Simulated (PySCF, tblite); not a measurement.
# C₅H₁₁GaO₂: geometry, infrared bands and NMR shifts

Wanted: the infrared bands and NMR shifts of C₅H₁₁GaO₂ (`C[O][Ga]([O]C)[CH]1CC1`), by calculation.

Computed with tblite 0.8.0 and PySCF 2.14.0, with density-fitted response routines of our own, on a single molecule in the gas phase. Atoms are numbered from 0 throughout.

## Step 1: The molecule as given

19 atoms, charge 0, multiplicity 1; geometry from: force field or distance geometry start.

Bonds of the start (Å): C0–O1 1.38, O1–Ga2 2.04, Ga2–O3 1.97, O3–C4 1.39, Ga2–C5 1.91, C5–C6 1.52, C6–C7 1.49, C7–C5 1.49, C0–H8 1.10, C0–H9 1.10, C0–H10 1.13, C4–H11 1.11, C4–H12 1.11, C4–H13 1.11, C5–H14 1.11, C6–H15 1.11, C6–H16 1.11, C7–H17 1.12, C7–H18 1.10.

## Step 2: Geometry optimisation with GFN2-xTB

What the job is given:

```
{"job": {"kind": "relax", "xc": "GFN2-xTB", "basis": "xTB"}, "charge": 0, "multiplicity": 1}
C      1.368200     2.370800     0.724100
O      1.463400     1.028000     1.011000
Ga     0.327100    -0.077400    -0.275600
O      1.164300    -1.863000    -0.333100
C      2.370100    -1.370200    -0.828700
C     -1.550300     0.124400     0.043300
C     -2.077600    -1.253600     0.404600
C     -2.852000    -0.348800    -0.496300
H      1.570400     2.554400    -0.340300
H      2.063400     2.915400     1.377400
H      0.323700     2.694600     0.998400
H      3.128800    -2.180200    -0.820600
H      2.231800    -0.946800    -1.842500
H      2.783600    -0.548100    -0.200200
H     -1.642400     0.941500     0.790000
H     -1.581600    -2.108100    -0.092600
H     -2.305800    -1.338600     1.482900
H     -3.817400    -0.001400    -0.044900
H     -2.977600    -0.583800    -1.564300
```

Launch:

```sh
OMP_NUM_THREADS=1 python probes_run.py task.json out
```

One launch serves the whole session: the jobs run in the order shown.

What it wrote:

```text
step      E/eV     max force
  0    -695.96835    2.534
  1    -696.29474    1.749
  2    -696.55159    1.040
  3    -696.66148    1.154
  4    -696.77750    1.300
  5    -696.87835    0.925
  6    -696.96484    1.051
  7    -697.03548    1.103
  8    -697.10519    0.940
  9    -697.15763    0.832
 10    -697.21776    0.664
 11    -697.27928    0.648
 12    -697.33877    0.704
 13    -697.40480    0.720
 14    -697.47805    0.776
 15    -697.54611    0.600
 16    -697.59700    0.416
 17    -697.63064    0.440
 18    -697.65854    0.411
 19    -697.68180    0.335
 20    -697.70203    0.328
 21    -697.72077    0.305
 22    -697.73925    0.385
 23    -697.75682    0.377
 24    -697.77413    0.379
 25    -697.78989    0.330
 26    -697.80082    0.257
 27    -697.80785    0.254
 28    -697.81268    0.238
 29    -697.81777    0.188
 30    -697.82335    0.215
 31    -697.83038    0.251
 32    -697.83556    0.170
 33    -697.83849    0.111
 34    -697.83998    0.083
 35    -697.84110    0.078
 36    -697.84191    0.064
 37    -697.84253    0.083
 38    -697.84317    0.074
 39    -697.84400    0.102
 40    -697.84503    0.094
 41    -697.84619    0.099
 42    -697.84741    0.124
 43    -697.84867    0.100
 44    -697.85003    0.097
 45    -697.85153    0.127
 46    -697.85324    0.133
 47    -697.85520    0.151
 48    -697.85747    0.116
 49    -697.86016    0.141
 50    -697.86343    0.166
 51    -697.86706    0.158
 52    -697.86997    0.140
 53    -697.87166    0.080
 54    -697.87267    0.073
 55    -697.87356    0.079
 56    -697.87487    0.100
 57    -697.87666    0.123
 58    -697.87870    0.126
 59    -697.88101    0.123
 60    -697.88371    0.105
 61    -697.88527    0.094
 62    -697.88739    0.087
 63    -697.88879    0.084
 64    -697.88998    0.087
 65    -697.89114    0.121
 66    -697.89265    0.117
 67    -697.89433    0.098
 68    -697.89552    0.066
 69    -697.89617    0.071
 70    -697.89688    0.055
 71    -697.89743    0.050
 72    -697.89797    0.044
 73    -697.89858    0.064
 74    -697.89932    0.074
 75    -697.89997    0.051
 76    -697.90042    0.041
 77    -697.90074    0.046
 78    -697.90105    0.043
 79    -697.90132    0.038
 80    -697.90152    0.030
 81    -697.90165    0.023
 82    -697.90176    0.024
 83    -697.90187    0.030
 84    -697.90196    0.022
 85    -697.90203    0.022
 86    -697.90208    0.019
 87    -697.90214    0.021
 88    -697.90222    0.026
 89    -697.90234    0.028
 90    -697.90250    0.030
 91    -697.90268    0.026
 92    -697.90287    0.033
 93    -697.90306    0.035
 94    -697.90331    0.037
 95    -697.90362    0.038
 96    -697.90400    0.040
 97    -697.90439    0.046
 98    -697.90479    0.055
 99    -697.90519    0.057
100    -697.90568    0.050
101    -697.90615    0.042
102    -697.90648    0.031
103    -697.90662    0.023
104    -697.90670    0.020
105    -697.90676    0.017
106    -697.90684    0.017
107    -697.90689    0.015
108    -697.90693    0.012
109    -697.90695    0.013
110    -697.90698    0.012
111    -697.90701    0.015
112    -697.90705    0.016
113    -697.90709    0.011
114    -697.90713    0.014
115    -697.90717    0.016
116    -697.90722    0.018
117    -697.90732    0.025
118    -697.90749    0.027
119    -697.90775    0.032
120    -697.90806    0.034
121    -697.90834    0.031
122    -697.90855    0.033
123    -697.90873    0.031
124    -697.90898    0.035
125    -697.90917    0.048
126    -697.90941    0.029
127    -697.90952    0.020
128    -697.90960    0.013
129    -697.90963    0.014
130    -697.90969    0.013
131    -697.90972    0.012
132    -697.90975    0.014
133    -697.90978    0.014
134    -697.90984    0.017
135    -697.90989    0.018
136    -697.90995    0.016
137    -697.91000    0.018
138    -697.91003    0.014
139    -697.91007    0.012
140    -697.91010    0.014
141    -697.91014    0.018
142    -697.91020    0.021
143    -697.91026    0.019
144    -697.91031    0.014
145    -697.91035    0.013
146    -697.91038    0.012
147    -697.91040    0.009
```

The steps of the relaxation: (not every step is listed)

```
step  energy from step 0 (eV)  largest force (eV/Å)
   0                   0.0000                2.5342
   1                  -0.3264                1.7495
   2                  -0.5832                1.0395
   3                  -0.6931                1.1542
   4                  -0.8092                1.3002
   5                  -0.9100                0.9246
   6                  -0.9965                1.0512
   7                  -1.0671                1.1030
   8                  -1.1368                0.9403
  21                  -1.7524                0.3049
  34                  -1.8716                0.0831
  47                  -1.8868                0.1507
  60                  -1.9154                0.1049
  73                  -1.9302                0.0643
  86                  -1.9337                0.0188
  99                  -1.9368                0.0568
 112                  -1.9387                0.0164
 125                  -1.9408                0.0476
 138                  -1.9417                0.0144
 142                  -1.9419                0.0213
 143                  -1.9419                0.0189
 144                  -1.9420                0.0140
 145                  -1.9420                0.0134
 146                  -1.9420                0.0121
 147                  -1.9420                0.0088
```

Close pairs (by a distance rule), those that changed most:

```
  bond  before (Å)  after (Å)  change (Å)
O1–Ga2       2.042      1.759      -0.283
Ga2–O3       1.973      1.758      -0.215
Ga2–C5       1.915      2.026      +0.111
C7–H17       1.121      1.081      -0.040
C0–H10       1.127      1.093      -0.035
 C0–O1       1.376      1.410      +0.034
C5–H14       1.111      1.086      -0.025
C6–H15       1.106      1.081      -0.025
```

The next job starts from the end point, and lists it.

## Step 3: Harmonic vibrations with GFN2-xTB

What the job is given:

```
{"job": {"kind": "ir", "xc": "GFN2-xTB", "basis": "xTB"}, "charge": 0, "multiplicity": 1}
C      1.532061     2.864991     0.921381
O      1.354634     1.563213     0.409754
Ga     0.249689     0.233756     0.084555
O      0.983756    -1.165875    -0.686319
C      2.259592    -1.558915    -1.146582
C     -1.734534    -0.015736     0.409402
C     -2.253256    -1.401899     0.658483
C     -2.549924    -0.724190    -0.634311
H      1.923309     3.509059     0.128820
H      2.252689     2.831240     1.743207
H      0.597525     3.292672     1.292513
H      2.602857    -2.418368    -0.563545
H      2.181408    -1.847464    -2.199105
H      2.993962    -0.754221    -1.054715
H     -2.212897     0.799467     0.943868
H     -1.546800    -2.220267     0.637741
H     -3.047801    -1.521091     1.381915
H     -3.552814    -0.364452    -0.818849
H     -2.043260    -1.092668    -1.515673
```

What it wrote:

```text
mode    cm-1     km/mol
  1      36.2      0.05
  2      56.0      0.02
  3      58.1      0.78
  4      59.4      0.26
  5      74.9      0.42
  6      93.8      0.01
  7     125.7     12.78
  8     142.9      9.74
  9     145.8     15.32
 10     203.3     18.52
 11     229.0     14.58
 12     252.0     25.45
 13     383.7     17.35
 14     436.6     66.89
 15     481.9     40.31
 16     799.5      3.30
 17     819.4      7.78
 18     950.9      1.71
 19     965.9      2.62
 20     993.8     21.70
 21    1057.8    162.02
 22    1065.1      0.38
 23    1066.7      0.19
 24    1074.6    166.17
 25    1088.7      1.24
 26    1126.7     13.82
 27    1128.9      0.14
 28    1130.8      6.63
 29    1131.2      4.98
 30    1146.7      0.07
 31    1180.5     36.89
 32    1307.4      3.05
 33    1404.1      1.51
 34    1409.3      3.83
 35    1417.9      1.37
 36    1463.9      1.37
 37    1474.0      6.81
 38    1476.7      4.83
 39    1478.1      3.23
 40    1480.1      1.60
 41    2927.2     32.96
 42    2930.9     39.29
 43    2933.9     36.85
 44    2937.4     43.98
 45    2940.9     38.25
 46    2948.8     45.46
 47    2980.9     34.68
 48    3061.1     12.13
 49    3062.5     13.42
 50    3068.8      6.89
 51    3084.7     41.63
```

Which atoms move in the most intense modes:

| cm⁻¹ | km/mol | atoms |
| --- | --- | --- |
| 437 | 66.9 | Ga2 36 %, O3 23 %, O1 15 % |
| 482 | 40.3 | C5 41 %, Ga2 25 % |
| 1058 | 162.0 | O3 44 %, C4 40 % |
| 1075 | 166.2 | O1 45 %, C0 40 % |
| 2931 | 39.3 | H12 45 %, H11 42 % |
| 2937 | 44.0 | H8 47 %, H9 43 % |
| 2949 | 45.5 | H9 37 %, H8 31 %, H10 30 % |
| 3085 | 41.6 | H16 29 %, H17 23 %, H15 21 %, H18 17 % |

## Step 4: Shielding tensors: PBE0/pcSseg-1

Same as in step 3 but for these lines:

```diff
@@ -1,2 +1,2 @@
-{"job": {"kind": "ir", "xc": "GFN2-xTB", "basis": "xTB"}, "charge": 0, "multiplicity": 1}
+{"job": {"kind": "nmr", "xc": "PBE0", "basis": "pcSseg-1"}, "charge": 0, "multiplicity": 1}
 C      1.532061     2.864991     0.921381
```

Level: GIAO PBE0/pcSseg-1 NMR shielding, non-relativistic, gas phase.

What it wrote:

```text
coarse grid: 70872 points
cycle   1  E = -2271.2895869094  dE =  3.792e-01  |g| = 1.400e+00  |ddm| = 3.973e+00
cycle   2  E = -2270.7066987628  dE =  5.829e-01  |g| = 2.266e+00  |ddm| = 2.238e+00
cycle   3  E = -2271.5361399945  dE = -8.294e-01  |g| = 2.860e-01  |ddm| = 1.658e+00
cycle   4  E = -2271.5497827472  dE = -1.364e-02  |g| = 1.112e-01  |ddm| = 2.518e-01
cycle   5  E = -2271.5517121817  dE = -1.929e-03  |g| = 1.759e-02  |ddm| = 8.981e-02
cycle   6  E = -2271.5517780665  dE = -6.588e-05  |g| = 5.178e-03  |ddm| = 2.023e-02
cycle   7  E = -2271.5517834504  dE = -5.384e-06  |g| = 1.778e-03  |ddm| = 4.669e-03
final grid: 150840 points
cycle   8  E = -2271.5518314380  dE =  1.130e-06  |g| = 3.145e-03  |ddm| = 3.382e-03
cycle   9  E = -2271.5518273398  dE =  4.098e-06  |g| = 5.724e-03  |ddm| = 5.373e-03
cycle  10  E = -2271.5518332152  dE = -5.875e-06  |g| = 3.017e-04  |ddm| = 3.448e-03
cycle  11  E = -2271.5518332325  dE = -1.735e-08  |g| = 2.670e-05  |ddm| = 2.388e-04
cycle  12  E = -2271.5518332327  dE = -1.269e-10  |g| = 8.839e-06  |ddm| = 2.660e-05
converged SCF energy = -2271.5518332327

GIAO shielding tensors (ppm)
atom      isotropic    diamagn.    paramagn.     s11        s22        s33       span
  0 C      126.722     239.528    -112.806     94.642    101.642    183.882     89.240
  1 O      290.764     406.309    -115.545    163.477    340.718    368.098    204.620
  2 Ga    1512.044    2644.768   -1132.724   1302.003   1521.362   1712.767    410.764
  3 O      306.749     405.561     -98.812    227.769    331.307    361.170    133.402
  4 C      128.349     240.145    -111.795     95.194    104.832    185.022     89.828
  5 C      185.544     252.839     -67.294    148.205    178.392    230.036     81.831
  6 C      185.237     253.000     -67.763    155.692    176.310    223.707     68.015
  7 C      185.192     252.855     -67.663    155.557    176.335    223.683     68.125
  8 H       27.357      27.752      -0.395     22.752     24.682     34.635     11.883
  9 H       27.356      27.706      -0.350     22.750     24.693     34.625     11.874
 10 H       27.302      29.284      -1.982     22.617     25.247     34.044     11.427
 11 H       27.807      28.133      -0.326     23.125     24.952     35.343     12.218
 12 H       27.808      28.121      -0.313     23.064     25.043     35.317     12.253
 13 H       27.446      29.006      -1.560     22.172     25.760     34.406     12.234
 14 H       31.769      33.167      -1.398     24.025     28.495     42.786     18.761
 15 H       31.063      32.178      -1.115     23.628     29.730     39.832     16.204
 16 H       31.101      30.295       0.807     24.868     26.432     42.004     17.136
 17 H       31.098      30.317       0.782     24.871     26.427     41.998     17.127
 18 H       31.136      32.210      -1.074     23.847     29.723     39.838     15.991
```

Run time: 97 s. Hardware: 1 thread of Arm Neoverse N1, shared host; peak memory 1.1 GiB.

The references, computed at this level on geometries of the same kind, shield at (ppm): ¹H TMS 31.72, ¹³C TMS 186.9, ¹⁷O H2O 336.1. Their shielding less the atom's gives the shift. The references are single molecules in the gas phase, so shifts against H2O, NH3, PH3, H3PO4 or CFCl3 are not on the usual liquid scales and can be off by tens of ppm. Atoms listed in one row are averaged.

```
                     atoms                               environment  σ (ppm)  δ (ppm)
                    C0, C4                 methyl carbon bonded to O    127.5     59.4
                    C6, C7                three-membered-ring carbon    185.2      1.7
                        C5                three-membered-ring carbon    185.5      1.4
H8, H9, H10, H11, H12, H13   hydrogen on a methyl carbon bonded to O    27.51     4.20
                  H15, H18  hydrogen on a three-membered-ring carbon    31.10     0.62
                  H16, H17  hydrogen on a three-membered-ring carbon    31.10     0.62
                       H14  hydrogen on a three-membered-ring carbon    31.77    -0.05
                    O1, O3                    oxygen bonded to C, Ga    298.8     37.3
                       Ga2                       Ga bonded to C, 2 O     1512        –
```

The run also stored atomic charges by several schemes (e):

| atoms | Mulliken | IAO | Hirshfeld | ESP fit |
| --- | --- | --- | --- | --- |
| C0, C4 | 0.03 | -0.18 | -0.05 | -0.17 |
| O1, O3 | -0.77 | -0.61 | -0.30 | -0.45 |
| Ga2 | 1.25 | 1.02 | 0.58 | 0.92 |
| C5 | -0.62 | -0.42 | -0.15 | -0.49 |
| C6, C7 | -0.18 | -0.27 | -0.09 | -0.25 |

Mayer bond orders: C0–O1 0.91, O1–Ga2 0.83, Ga2–O3 0.83, O3–C4 0.91, Ga2–C5 0.81, C5–C6 0.94, C6–C7 0.98, C7–C5 0.94.

Ring of atoms C5, C6, C7: NICS(0) -43.6, NICS(1) -8.4, NICS(1)zz -24.8 ppm (means of both faces).

In rings of three or four atoms NICS is ruled by the nearby σ bonds, so it says little on aromaticity.

Orbitals, density, ELF and potential are computed afterwards from the orbital file.

Frontier orbitals at PBE0/pcSseg-1, with the share of their density that lies nearest to each atom:

```csv
orbital,energy (eV),lies on
HOMO,-7.36,O1 38 %; C5 18 %; Ga2 8 %
LUMO,0.03,Ga2 35 %; O1 14 %; C5 14 %
```

ELF in a plane through or near 9 of the atoms.

Values, 10 rows by 14 columns:
```
0.00 0.00 0.00 0.00 0.00 0.00 0.00 0.00 0.00 0.00 0.00 0.00 0.00 0.00
0.00 0.00 0.00 0.00 0.00 0.00 0.00 0.00 0.00 0.00 0.00 0.00 0.00 0.00
0.00 0.00 0.00 0.18 0.99 0.88 0.00 0.00 0.14 0.03 0.00 0.00 0.00 0.00
0.00 0.00 0.07 0.39 0.93 0.38 0.00 0.23 1.00 0.91 0.01 0.00 0.00 0.00
0.00 0.00 0.06 0.29 0.79 0.80 0.16 0.56 0.33 0.60 0.50 0.11 0.01 0.00
0.00 0.00 0.00 0.11 0.70 0.23 0.37 0.16 0.13 0.11 0.54 0.27 0.00 0.00
0.00 0.00 0.00 0.01 0.23 0.07 0.77 0.80 0.36 0.00 0.01 0.00 0.00 0.00
0.00 0.00 0.00 0.43 1.00 0.87 0.18 0.11 0.04 0.00 0.00 0.00 0.00 0.00
0.00 0.00 0.00 0.00 0.01 0.05 0.23 0.04 0.00 0.00 0.00 0.00 0.00 0.00
0.00 0.00 0.00 0.00 0.00 0.00 0.00 0.00 0.00 0.00 0.00 0.00 0.00 0.00
```
The map spans 12.2 Å across and 12.1 Å up, centred on the molecule. Atoms in the plane (x, y in Å): C0 (-2.9, 1.8), O1 (-2.0, 0.7), Ga2 (-0.3, 0.1), O3 (-0.2, -1.7), C4 (-1.0, -2.8), C5 (1.4, 1.0), H10 (-2.3, 2.7), H13 (-2.1, -2.5), H14 (1.4, 2.1).

log10 of the density (e/Å³) in the same plane.

Ten even steps from '0' (-4.0) to '9' (1.8):
```
0000000000000000000000000000
0000000000000000000000000000
0000000111000000000000000000
0000012232210000000000000000
0000123444421112222100000000
0012345676532234554321100000
0013456776543345665433210000
0023467876654456776554431000
0012355678766666897665432100
0001234678768976666776532100
0000123455567865555665432000
0000012334456765444444321000
0000012344567876433332210000
0000013456667765431110000000
0000013466787654320000000000
0000012345566543200000000000
0000001223445432100000000000
0000000012233321000000000000
0000000000011100000000000000
0000000000000000000000000000
```
The map spans 12.2 Å across and 12.1 Å up, centred on the molecule. Atoms in the plane (x, y in Å): C0 (-2.9, 1.8), O1 (-2.0, 0.7), Ga2 (-0.3, 0.1), O3 (-0.2, -1.7), C4 (-1.0, -2.8), C5 (1.4, 1.0), H10 (-2.3, 2.7), H13 (-2.1, -2.5), H14 (1.4, 2.1).

On the surface of density 0.002 e/bohr³ the electrostatic potential runs from -1.41 V near O3 to 1.68 V near Ga2.

## Step 5: Results

```
                                                               quantity                        value
                              strongest single infrared mode (GFN2-xTB)        1075 cm⁻¹, 166 km/mol
                                           zero-point energy (GFN2-xTB)                93.3 kcal/mol
¹³C shifts against TMS (PBE0/pcSseg-1, means over atoms taken as alike)           59.4, 1.7, 1.4 ppm
 ¹H shifts against TMS (PBE0/pcSseg-1, means over atoms taken as alike)  4.20, 0.62, 0.62, -0.05 ppm
¹⁷O shifts against H2O (PBE0/pcSseg-1, means over atoms taken as alike)                     37.3 ppm
                                       shieldings of Ga (PBE0/pcSseg-1)               Ga2 1512.0 ppm
                                  surface potential, least and greatest           -1.41 V and 1.68 V
```

The optimisation took 147 steps and gained 1.942 eV; among the close pairs (by a distance rule), O1–Ga2 changed most, from 2.042 to 1.759 Å. All 51 modes are real, so the xTB geometry is a minimum. The strongest single mode, at 1075 cm⁻¹, moves mainly O1 and C0. GFN2-xTB is a fitted tight-binding method: band positions and strengths are rough. Its intensities can rank the bands wrongly. C0, C4 (mean) (methyl carbon bonded to O) lies farthest downfield among carbon, at 59.4 ppm; deshielded by the electronegative neighbour. H8, H9, H10, H11, H12, H13 (mean) (hydrogen on a methyl carbon bonded to O) lies farthest downfield among hydrogen, at 4.20 ppm; its carbon carries O, hence the downfield position. At PBE0/pcSseg-1: The largest span, 411 ppm, is at Ga2, where the paramagnetic term is -1133 ppm. Spin-orbit coupling is left out, which matters for shieldings and couplings at and beside the heavy atoms.
